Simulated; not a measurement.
# Li3Ta2H9: one candidate of a structure search, part 4 of 4

The task: take a trial cell of Li3Ta2H9 to zero force and stress.

DFT PBE, scalar-relativistic, plane waves, PAW.

## 5. Relaxation on the finer mesh

The end of the coarse run is made exact in the group found at a tolerance of 0.06 Å and reduced to its primitive cell.

Input file input.yaml:

```yaml
crystal:
  lattice:
    - [5.4971966286, 0.0, 0.0]
    - [-2.7485983143, 4.7607119299, 0.0]
    - [0.0, 0.0, 6.1798777563]
  atoms:
    - { symbol: Li, position: [0.3333333333, 0.6666666667, 0.9277130887] }
    - { symbol: Li, position: [0.6666666667, 0.3333333333, 0.0722869113] }
    - { symbol: Li, position: [0.0, 0.0, 0.5] }
    - { symbol: Ta, position: [0.3333333333, 0.6666666667, 0.3809177729] }
    - { symbol: Ta, position: [0.6666666667, 0.3333333333, 0.6190822271] }
    - { symbol: H, position: [0.8011616721, 0.6023233442, 0.8328284876] }
    - { symbol: H, position: [0.3976766558, 0.1988383279, 0.8328284876] }
    - { symbol: H, position: [0.8011616721, 0.1988383279, 0.8328284876] }
    - { symbol: H, position: [0.1988383279, 0.3976766558, 0.1671715124] }
    - { symbol: H, position: [0.6023233442, 0.8011616721, 0.1671715124] }
    - { symbol: H, position: [0.1988383279, 0.8011616721, 0.1671715124] }
    - { symbol: H, position: [0.5, 0.0, 0.5] }
    - { symbol: H, position: [0.0, 0.5, 0.5] }
    - { symbol: H, position: [0.5, 0.5, 0.5] }
basis:
  ecutwfc: 420
kpoints:
  mp_grid: { grid: [12, 12, 6] }
hamiltonian:
  xc: pbe
scf:
  occupations: { method: gaussian, width: 0.1 }
output:
  forces: true
  stress: true
  eigenvalues: true
relax:
  adjacent_minimum: "off"
  f_tol: 0.01
  max_steps: 80
  cell: { stress_tol: 0.05 }
```

Run with:

```console
$ dft run input.yaml --threads 1 --pin off --max-ram 2560MiB --backend cpu --events-out ev --progress --plain --runs-dir out
```

Log:

```text
Warning: RAYON_NUM_THREADS=1 ignored (pool sized by the plan → 1); use --threads N
Engine: dft, aarch64-unknown-linux-gnu
Pseudopotentials: kind: paw
Pseudopotential: Li, paw, valence charge 3, recommended cutoff 420 eV (normal), Li.paw
Pseudopotential: Ta, paw, valence charge 13, recommended cutoff 420 eV (normal), Ta.paw
Pseudopotential: H, paw, valence charge 1, recommended cutoff 420 eV (normal), H.paw
Functional definition: PBE
  parameter kappa = 0.804
  parameter beta = 0.06672455060314922
  exchange = pbe_x(kappa = kappa, mu = beta*pi^2/3)
  correlation = pbe_c(beta = beta)
Crystal: 14 atoms, lattice volume = 161.731 Å³
Basis set: ecut = 420 eV, 3123 PW (Γ), exchange–correlation on 80×80×90 points (8 copies of the dense FFT grid, shifted against one another)
Bands: 36, of which v1, the nominal top of the filled ones, is band 22 counted from 1 (21 counted from 0)
Symmetry: 12 space group operations
Space group: P-3m1 (ITA 164), of the structure as read, at distance tolerance 5.4e-5 Å
k-points: 100 of 864
Non-local potential: Li, projectors of the file, l = 0: 3, l = 1: 2, l = 2: 1
Non-local potential: Ta, projectors of the file, l = 0: 3, l = 1: 2, l = 2: 2, l = 3: 1
Non-local potential: H, projectors of the file, l = 0: 2, l = 1: 1
PAW form: soft (Blöchl's): semilocal exchange-correlation on the pseudo side does not see the compensation charge
PAW one-centre angular grid: Li, 110 points (default); XC on 64 Gauss nodes
PAW one-centre angular grid: Ta, 590 points (default); XC on 64 Gauss nodes
PAW one-centre angular grid: H, 110 points (default); XC on 64 Gauss nodes
Initial density: superposition of atomic densities (neutral atoms: chi_scale 0, normalization atom), corrected by the library's trained network
Initial wavefunctions: pseudopotential atomic-orbital guess
Functional: x = pbe(κ = 0.804, μ = 0.2195149727645171), c = pbe(β = 0.06672455060314922)
SCF iter   1: F=—  HF=-20619.946135 eV  |F-HF|=—  |Δ(HF+E_count)|=         —  Δρ=5.37e-3  dr2=4.01e-2  ethr=1.77e-3  ⟨swp⟩=5.8  Hψ=16208  notcnv=0  defer=199
preconditioner: auto → LDOS  [metal: Δε(μ)=0.005 eV  Ē_g=7.742 eV  σ=0.100 eV  W_gap=0.03  n_scr=22 (ndim 8)  ℏωp=13.7 eV  f_vac=0.022  D(μ)=3.27/eV (n_scr^D=20)  β→1.0]
SCF iter   2: F=—  HF=-20619.941728 eV  |F-HF|=—  |Δ(HF+E_count)|=   4.41e-3  Δρ=1.70e-3  dr2=3.93e-3  ethr=9.11e-5  ⟨swp⟩=2.0  Hψ=5769  notcnv=0  defer=390
SCF iter   3: F=—  HF=-20619.940857 eV  |F-HF|=—  |Δ(HF+E_count)|=   8.71e-4  Δρ=4.19e-4  dr2=4.12e-4  ethr=8.94e-6  ⟨swp⟩=2.0  Hψ=4657  notcnv=0  defer=390
SCF iter   4: F=—  HF=-20619.940868 eV  |F-HF|=—  |Δ(HF+E_count)|=   1.13e-5  Δρ=1.43e-4  dr2=6.16e-5  ethr=9.37e-7  ⟨swp⟩=2.0  Hψ=4572  notcnv=0  defer=390
SCF iter   5: F=—  HF=-20619.940928 eV  |F-HF|=—  |Δ(HF+E_count)|=   5.97e-5  Δρ=4.11e-5  dr2=4.28e-6  ethr=1.40e-7  ⟨swp⟩=2.0  Hψ=3970  notcnv=0  defer=390
SCF iter   6: F=-20619.940929 eV  HF=-20619.940929 eV  |F-HF|=1.58e-8  |Δ(HF+E_count)|=   4.07e-7  Δρ=8.22e-6  dr2=7.63e-8  ethr=2.27e-10  ⟨swp⟩=9.6  Hψ=20663  notcnv=0
SCF 1 converged in 6 iterations: F = -20619.940929 eV  dr2 = 7.63e-8
relax step   1: F+E_penalty+E_count = -20619.94092858 eV  Δ(F+E_penalty+E_count) = +0.000e0 eV  max|allowed force component| = 2.388e-2 eV/Å  Δτ_max = 0.0000 Å  P = +0.018 GPa  Ω = 161.731 Å³  (6 SCF iters, dr2 threshold 1.00e-7 eV, accepted)
Crystal: 14 atoms, lattice volume = 161.217 Å³
Initial density: handed on by an earlier stage of this run
Initial wavefunctions: those handed on with the density
iter 1 solved again at ethr=5.12e-6 eV; its pass at ethr=3.10e-3 eV (dr2=2.25e-3 eV) is discarded
SCF iter   1: F=—  HF=-20619.942007 eV  |F-HF|=—  |Δ(HF+E_count)|=         —  Δρ=1.01e-3  dr2=2.21e-3  ethr=5.12e-6  ⟨swp⟩=2.3  Hψ=13742  notcnv=0
preconditioner: auto → LDOS  [metal: Δε(μ)=0.007 eV  Ē_g=7.748 eV  σ=0.100 eV  W_gap=0.04  n_scr=22 (ndim 8)  ℏωp=13.7 eV  f_vac=0.019  D(μ)=3.21/eV (n_scr^D=20)  β→1.0]
SCF iter   2: F=—  HF=-20619.941586 eV  |F-HF|=—  |Δ(HF+E_count)|=   4.21e-4  Δρ=3.80e-4  dr2=4.23e-4  ethr=5.03e-6  ⟨swp⟩=2.0  Hψ=4634  notcnv=0
SCF iter   3: F=—  HF=-20619.941481 eV  |F-HF|=—  |Δ(HF+E_count)|=   1.05e-4  Δρ=8.17e-5  dr2=1.99e-5  ethr=9.61e-7  ⟨swp⟩=2.0  Hψ=4404  notcnv=0
SCF iter   4: F=—  HF=-20619.941545 eV  |F-HF|=—  |Δ(HF+E_count)|=   6.38e-5  Δρ=2.25e-5  dr2=8.53e-7  ethr=4.51e-8  ⟨swp⟩=2.0  Hψ=4652  notcnv=0
SCF iter   5: F=—  HF=-20619.941545 eV  |F-HF|=—  |Δ(HF+E_count)|=   1.65e-7  Δρ=5.31e-6  dr2=6.83e-8  ethr=1.94e-9  ⟨swp⟩=2.8  Hψ=5530  notcnv=0
SCF iter   6: F=-20619.941545 eV  HF=-20619.941545 eV  |F-HF|=2.07e-9  |Δ(HF+E_count)|=   1.28e-9  Δρ=1.13e-6  dr2=3.84e-9  ethr=8.10e-11  ⟨swp⟩=5.3  Hψ=11274  notcnv=0
SCF 2 converged in 6 iterations: F = -20619.941545 eV  dr2 = 3.84e-9
relax step   2: F+E_penalty+E_count = -20619.94154514 eV  Δ(F+E_penalty+E_count) = -6.166e-4 eV  max|allowed force component| = 1.264e-2 eV/Å  Δτ_max = 0.0136 Å  P = +0.012 GPa  Ω = 161.217 Å³  energy of the carried Pulay correction = +4.085e-4 eV  (6 SCF iters, dr2 threshold 3.56e-8 eV, accepted)
Crystal: 14 atoms, lattice volume = 161.330 Å³
iter 1 solved again at ethr=2.07e-7 eV; its pass at ethr=3.10e-3 eV (dr2=9.12e-5 eV) is discarded
SCF iter   1: F=—  HF=-20619.941570 eV  |F-HF|=—  |Δ(HF+E_count)|=         —  Δρ=2.56e-4  dr2=1.06e-4  ethr=2.07e-7  ⟨swp⟩=3.0  Hψ=13898  notcnv=0
preconditioner: auto → LDOS  [metal: Δε(μ)=0.006 eV  Ē_g=7.746 eV  σ=0.100 eV  W_gap=0.04  n_scr=22 (ndim 8)  ℏωp=13.7 eV  f_vac=0.019  D(μ)=3.22/eV (n_scr^D=20)  β→1.0]
SCF iter   2: F=—  HF=-20619.941552 eV  |F-HF|=—  |Δ(HF+E_count)|=   1.79e-5  Δρ=7.47e-5  dr2=1.59e-5  ethr=2.07e-7  ⟨swp⟩=2.0  Hψ=4715  notcnv=0
SCF iter   3: F=—  HF=-20619.941545 eV  |F-HF|=—  |Δ(HF+E_count)|=   6.45e-6  Δρ=1.26e-5  dr2=3.52e-7  ethr=3.62e-8  ⟨swp⟩=2.0  Hψ=5005  notcnv=0
SCF iter   4: F=—  HF=-20619.941608 eV  |F-HF|=—  |Δ(HF+E_count)|=   6.27e-5  Δρ=3.00e-6  dr2=1.88e-8  ethr=8.00e-10  ⟨swp⟩=2.0  Hψ=4327  notcnv=0
SCF iter   5: F=-20619.941608 eV  HF=-20619.941608 eV  |F-HF|=3.89e-10  |Δ(HF+E_count)|=   5.16e-9  Δρ=8.67e-7  dr2=2.06e-9  ethr=3.18e-11  ⟨swp⟩=4.9  Hψ=10998  notcnv=0
SCF 3 converged in 5 iterations: F = -20619.941608 eV  dr2 = 2.06e-9
relax step   3: F+E_penalty+E_count = -20619.94160808 eV  Δ(F+E_penalty+E_count) = -6.294e-5 eV  max|allowed force component| = 8.657e-3 eV/Å  Δτ_max = 0.0040 Å  P = +0.016 GPa  Ω = 161.330 Å³  energy of the carried Pulay correction = +3.186e-4 eV  (5 SCF iters, dr2 threshold 1.40e-8 eV, accepted)
Crystal: 14 atoms, lattice volume = 161.374 Å³
Basis set: ecut = 420 eV, 3135 PW (Γ), exchange–correlation on 80×80×90 points (8 copies of the dense FFT grid, shifted against one another)
iter 1 solved again at ethr=2.38e-8 eV; its pass at ethr=3.10e-3 eV (dr2=1.05e-5 eV) is discarded
SCF iter   1: F=—  HF=-20619.941617 eV  |F-HF|=—  |Δ(HF+E_count)|=         —  Δρ=8.60e-5  dr2=1.39e-5  ethr=2.38e-8  ⟨swp⟩=2.7  Hψ=14050  notcnv=0
preconditioner: auto → LDOS  [metal: Δε(μ)=0.006 eV  Ē_g=7.745 eV  σ=0.100 eV  W_gap=0.04  n_scr=22 (ndim 8)  ℏωp=13.7 eV  f_vac=0.019  D(μ)=3.22/eV (n_scr^D=20)  β→1.0]
SCF iter   2: F=—  HF=-20619.941611 eV  |F-HF|=—  |Δ(HF+E_count)|=   5.28e-6  Δρ=2.79e-5  dr2=1.82e-6  ethr=2.38e-8  ⟨swp⟩=2.4  Hψ=5141  notcnv=0
SCF iter   3: F=—  HF=-20619.941611 eV  |F-HF|=—  |Δ(HF+E_count)|=   4.08e-7  Δρ=6.86e-6  dr2=1.14e-7  ethr=4.14e-9  ⟨swp⟩=2.3  Hψ=5097  notcnv=0
SCF iter   4: F=—  HF=-20619.941611 eV  |F-HF|=—  |Δ(HF+E_count)|=   2.83e-9  Δρ=2.92e-6  dr2=1.84e-8  ethr=2.96e-11  ⟨swp⟩=6.1  Hψ=13337  notcnv=0
SCF iter   5: F=-20619.941611 eV  HF=-20619.941611 eV  |F-HF|=1.75e-10  |Δ(HF+E_count)|=   3.19e-9  Δρ=6.67e-7  dr2=9.64e-10  ethr=2.96e-11  ⟨swp⟩=4.0  Hψ=10085  notcnv=0
SCF 4 converged in 5 iterations: F = -20619.941611 eV  dr2 = 9.64e-10
relax step   4: F+E_penalty+E_count = -20619.94161095 eV  Δ(F+E_penalty+E_count) = -2.870e-6 eV  max|allowed force component| = 6.012e-3 eV/Å  Δτ_max = 0.0006 Å  P = +0.002 GPa  Ω = 161.374 Å³  energy of the carried Pulay correction = +2.838e-4 eV  (5 SCF iters, dr2 threshold 1.30e-8 eV, accepted)
Initial wavefunctions: pseudopotential atomic-orbital guess (no wavefunctions were taken with the density)
iter 1 solved again at ethr=9.62e-9 eV; its pass at ethr=3.10e-3 eV (dr2=4.23e-6 eV) is discarded
SCF iter   1: F=—  HF=-20619.941217 eV  |F-HF|=—  |Δ(HF+E_count)|=         —  Δρ=4.82e-5  dr2=8.95e-8  ethr=9.62e-9  ⟨swp⟩=4.0  Hψ=26894  notcnv=0
preconditioner: auto → LDOS  [metal: Δε(μ)=0.007 eV  Ē_g=7.745 eV  σ=0.100 eV  W_gap=0.04  n_scr=22 (ndim 8)  ℏωp=13.7 eV  f_vac=0.019  D(μ)=3.22/eV (n_scr^D=20)  β→1.0]
SCF iter   2: F=—  HF=-20619.941321 eV  |F-HF|=—  |Δ(HF+E_count)|=   1.04e-4  Δρ=1.07e-6  dr2=2.62e-9  ethr=2.03e-10  ⟨swp⟩=2.0  Hψ=5644  notcnv=0
SCF iter   3: F=—  HF=-20619.941321 eV  |F-HF|=—  |Δ(HF+E_count)|=   2.43e-9  Δρ=4.79e-7  dr2=6.37e-10  ethr=1.00e-12  ⟨swp⟩=8.5  Hψ=15819  notcnv=0
SCF iter   4: F=-20619.941321 eV  HF=-20619.941321 eV  |F-HF|=3.64e-12  |Δ(HF+E_count)|=  1.02e-10  Δρ=9.62e-8  dr2=1.87e-11  ethr=1.00e-12  ⟨swp⟩=3.5  Hψ=11722  notcnv=0
SCF 5 converged in 4 iterations: F = -20619.941321 eV  dr2 = 1.87e-11
relax step   5: F+E_penalty+E_count = -20619.94132089 eV  Δ(F+E_penalty+E_count) = +2.901e-4 eV  max|allowed force component| = 6.035e-3 eV/Å  Δτ_max = 0.0000 Å  P = +0.001 GPa  Ω = 161.374 Å³  stress off target by 2.34e-2 GPa  SCF on the basis re-selected at this cell (its energy is not comparable with the rows above)  (4 SCF iters)
basis re-selected at this cell: Δ(F+E_penalty+E_count) = +2.901e-4 eV, ΔP = -0.002 GPa vs the last step (what re-selecting the basis moved, of the pressure what is left beyond the Pulay correction that the steps carried, after the strain that the cell walked since its last selection, with what the two solves' SCF thresholds leave and, on support functions, any second-order correction that the steps lacked; it is no measure of the basis error at this ecutwfc). This SCF's stress stands 2.34e-2 GPa from its target on what of the cell is left free (relax.cell.stress_tol is 5.00e-2 GPa) and its largest allowed force component is 6.03e-3 eV/Å (relax.f_tol is 1.00e-2 eV/Å): within both
SCF converged after 4 iterations
Free energy (F): -20619.941321 eV
Harris-Foulkes:  -20619.941321 eV  (|F-HF|=3.64e-12)
Internal energy: -20619.925228 eV  (E = F + TS)
E sigma→0 (E₀):  -20619.933274 eV
Entropy (-TS):   -0.016093 eV (-1.150 meV/atom)
Fermi energy:    3.453738 eV
--- Per-component energies (eV) ---
  E_band       = -881.484586
  E_kinetic    = 915.913480
  E_local      = -3263.657241  (includes V_loc(G=0)·N_el)
  E_nonlocal   = -58.314436
  E_hartree    = 1172.268489
  E_xc         = -546.853334
  E_vxc        = -549.682690  (∫ρ·V_xc dr)
  E_paw        = -16861.039036  (= ΣΔE_a)
  E_vpaw       = -270.269849  (= ΣTr[D̂ρ^β])
  E_aug_tail   = -0.010681  (compensation charges beyond the density's cutoff)
  E_ewald      = -1978.232469
  E_smearing   = -0.016093  (= −TS)
  E_closure    = -0.000000  (closes the sum)
  Σ components = -20619.941321   (vs F -20619.941321, Δ=0.00e0)
--- Forces (eV/Å), atoms counted from 1 ---
  atom   1  Li     0.00000000    -0.00000000    -0.00206382
  atom   2  Li    -0.00000000     0.00000000     0.00206382
  atom   3  Li     0.00000000     0.00000000     0.00000000
  atom   4  Ta    -0.00000000     0.00000000     0.00603497
  atom   5  Ta     0.00000000    -0.00000000    -0.00603497
  atom   6  H     -0.00000000     0.00058486     0.00111539
  atom   7  H     -0.00050651    -0.00029243     0.00111539
  atom   8  H      0.00050651    -0.00029243     0.00111539
  atom   9  H      0.00000000    -0.00058486    -0.00111539
  atom  10  H      0.00050651     0.00029243    -0.00111539
  atom  11  H     -0.00050651     0.00029243    -0.00111539
  atom  12  H     -0.00000000     0.00000000     0.00000000
  atom  13  H      0.00000000     0.00000000     0.00000000
  atom  14  H     -0.00000000     0.00000000     0.00000000
  max |Σ_I F_I| component: 2.39e-18 eV/Å
--- Stress (GPa, compression-positive) ---
       -0.010844       0.000000      -0.000000
        0.000000      -0.010844      -0.000000
       -0.000000      -0.000000       0.023388
  P = ⅓ Tr σ = 0.0006 GPa (0.006 kbar)
--- Band table (eV; the first three rows and the last of 100) ---
  k-point 0: bands = ["-64.3433", "-64.3362", "-42.7692", "-42.3702", "-42.3666", "-30.9779", "-30.9779", "-30.8730", "-30.8730", "-30.8612", "-30.8229", "-4.2030", "-1.8693", "-1.8693", "-0.6232", "-0.4461", "0.8342", "0.8342", "1.5925", "1.5925", "2.7814", "2.7814", "2.8832", "5.4003", "5.6394", "5.6394", "7.6778", "7.6778", "7.9496", "8.0461", "8.8800", "8.8800", "9.2088", "9.3958", "9.3958", "9.9454"]
  k-point 1: bands = ["-64.3433", "-64.3362", "-42.7692", "-42.3702", "-42.3666", "-30.9779", "-30.9779", "-30.8730", "-30.8730", "-30.8612", "-30.8229", "-4.1614", "-1.8773", "-1.8773", "-1.1762", "0.1040", "0.8621", "0.8621", "1.5892", "1.5892", "2.7614", "2.7614", "2.8741", "5.4503", "5.6114", "5.6114", "7.6936", "7.6936", "7.8604", "7.9375", "9.0638", "9.0638", "9.4035", "9.4035", "9.4056", "9.7627"]
  k-point 2: bands = ["-64.3433", "-64.3362", "-42.7692", "-42.3702", "-42.3666", "-30.9779", "-30.9779", "-30.8730", "-30.8730", "-30.8611", "-30.8229", "-4.0683", "-1.8931", "-1.8931", "-1.6631", "0.5758", "0.9112", "0.9112", "1.6041", "1.6041", "2.6974", "2.6974", "2.8558", "5.5755", "5.5823", "5.5823", "7.5389", "7.7563", "7.7563", "7.9251", "9.1562", "9.1562", "9.3939", "9.6610", "9.6610", "9.8473"]
  k-point 99: bands = ["-64.3398", "-64.3398", "-42.7692", "-42.3684", "-42.3684", "-30.9856", "-30.9419", "-30.9419", "-30.8656", "-30.8258", "-30.8258", "-3.0407", "-3.0407", "-1.7951", "-0.2498", "-0.1768", "-0.1768", "0.7805", "0.7805", "1.1012", "3.2883", "3.4668", "3.4668", "4.7819", "5.0746", "5.0746", "6.6805", "7.9421", "7.9421", "9.4240", "9.6585", "9.6585", "9.8817", "10.0896", "10.0896", "11.3558"]
--- Relaxed structure (4 steps of the walk, 4 accepted, 1 SCFs on fresh bases) ---
  F+E_penalty+E_count = -20619.94132089 eV   max|allowed force component| = 6.035e-3 eV/Å   (the final SCF, on the basis selected at the relaxed cell)
  cell:  # Å, volume = 161.3741 Å³
    - [5.487332155887276, 7.254611701086364e-33, -2.5038926220418196e-19]
    - [-2.743666077943638, 4.752169046001613, 1.251946311020869e-19]
    - [-2.8148438858311977e-19, -7.318141862956326e-33, 6.188431883649523]
  atoms:
    - { symbol: Li, position: [0.33333333333333326, 0.6666666666666666, 0.9262076198539948] }
    - { symbol: Li, position: [0.6666666666666667, 0.33333333333333326, 0.07379238014600532] }
    - { symbol: Li, position: [-6.7753535484967584e-21, -6.506842964681119e-21, 0.49999999999999994] }
    - { symbol: Ta, position: [0.33333333333333326, 0.6666666666666666, 0.3795599913053592] }
    - { symbol: Ta, position: [0.6666666666666667, 0.33333333333333326, 0.6204400086946408] }
    - { symbol: H, position: [0.8015893171464721, 0.6031786342929443, 0.8336198402300115] }
    - { symbol: H, position: [0.3968213657070555, 0.19841068285352773, 0.8336198402300115] }
    - { symbol: H, position: [0.8015893171464724, 0.19841068285352773, 0.8336198402300115] }
    - { symbol: H, position: [0.19841068285352773, 0.39682136570705545, 0.1663801597699885] }
    - { symbol: H, position: [0.6031786342929445, 0.8015893171464723, 0.1663801597699885] }
    - { symbol: H, position: [0.19841068285352775, 0.8015893171464723, 0.1663801597699885] }
    - { symbol: H, position: [0.5, -6.5068429646811175e-21, 0.49999999999999994] }
    - { symbol: H, position: [2.564856478399286e-20, 0.5, 0.49999999999999994] }
    - { symbol: H, position: [0.5, 0.5, 0.49999999999999994] }
```

It took 2.7 min on 1 thread of Arm Neoverse V1, shared host; peak memory 0.71 GiB.

Relaxation path:

| step | E - E(step 1) (eV/cell) | largest force component (eV/Å) | pressure (GPa) | volume (Å³) |
| --- | --- | --- | --- | --- |
| 1 | 0.0000 | 0.0239 | 0.02 | 161.73 |
| 2 | -0.0006 | 0.0126 | 0.01 | 161.22 |
| 3 | -0.0007 | 0.0087 | 0.02 | 161.33 |
| 4 | -0.0007 | 0.0060 | 0.00 | 161.37 |
| 5 | -0.0004 | 0.0060 | 0.00 | 161.37 |

Step 1 is the start. Step 5 repeats the geometry before it on a plane-wave basis chosen anew for that cell, so its energy need not be comparable with the rows above.

|  | before | after | change |
| --- | --- | --- | --- |
| a (Å) | 5.497 | 5.487 | -0.2 % |
| b (Å) | 5.497 | 5.487 | -0.2 % |
| c (Å) | 6.180 | 6.188 | +0.1 % |
| volume (Å³/atom) | 11.55 | 11.53 | -0.2 % |
| shortest distance (Å) | 1.749 | 1.751 | +0.1 % |
| space group (0.01 Å) | P-3m1 | P-3m1 | same |

The run keeps the 12 symmetry operations of the start, so it could not have lowered the symmetry.

## 6. What came out

What follows sums up all 4 parts. Changes of volume or cell count from the first structure of part 1.

```
                                                              quantity                                                                       value
                                symmetry at the end (tolerance 0.05 Å)                                                 space group P-3m1 (No. 164)
                                                     conventional cell  a = 5.487 Å, b = 5.487 Å, c = 6.188 Å, α = 90.00°, β = 90.00°, γ = 120.00°
                                                                volume                                                               11.53 Å³/atom
energy over the elements (uncorrected; H, N, O, F and Cl as molecules)                                                               +0.11 eV/atom
                                                       gap on the mesh                                                                none (metal)
```

The space group P-3m1 (No. 164) is kept, and the volume per atom shrinks by 34.9 % from the first guess. The formation energy is positive, so the separate elements lie lower. No finished test with a distortion of lower symmetry is shown, so the end may be a saddle point. Spin-orbit coupling is left out for Ta.
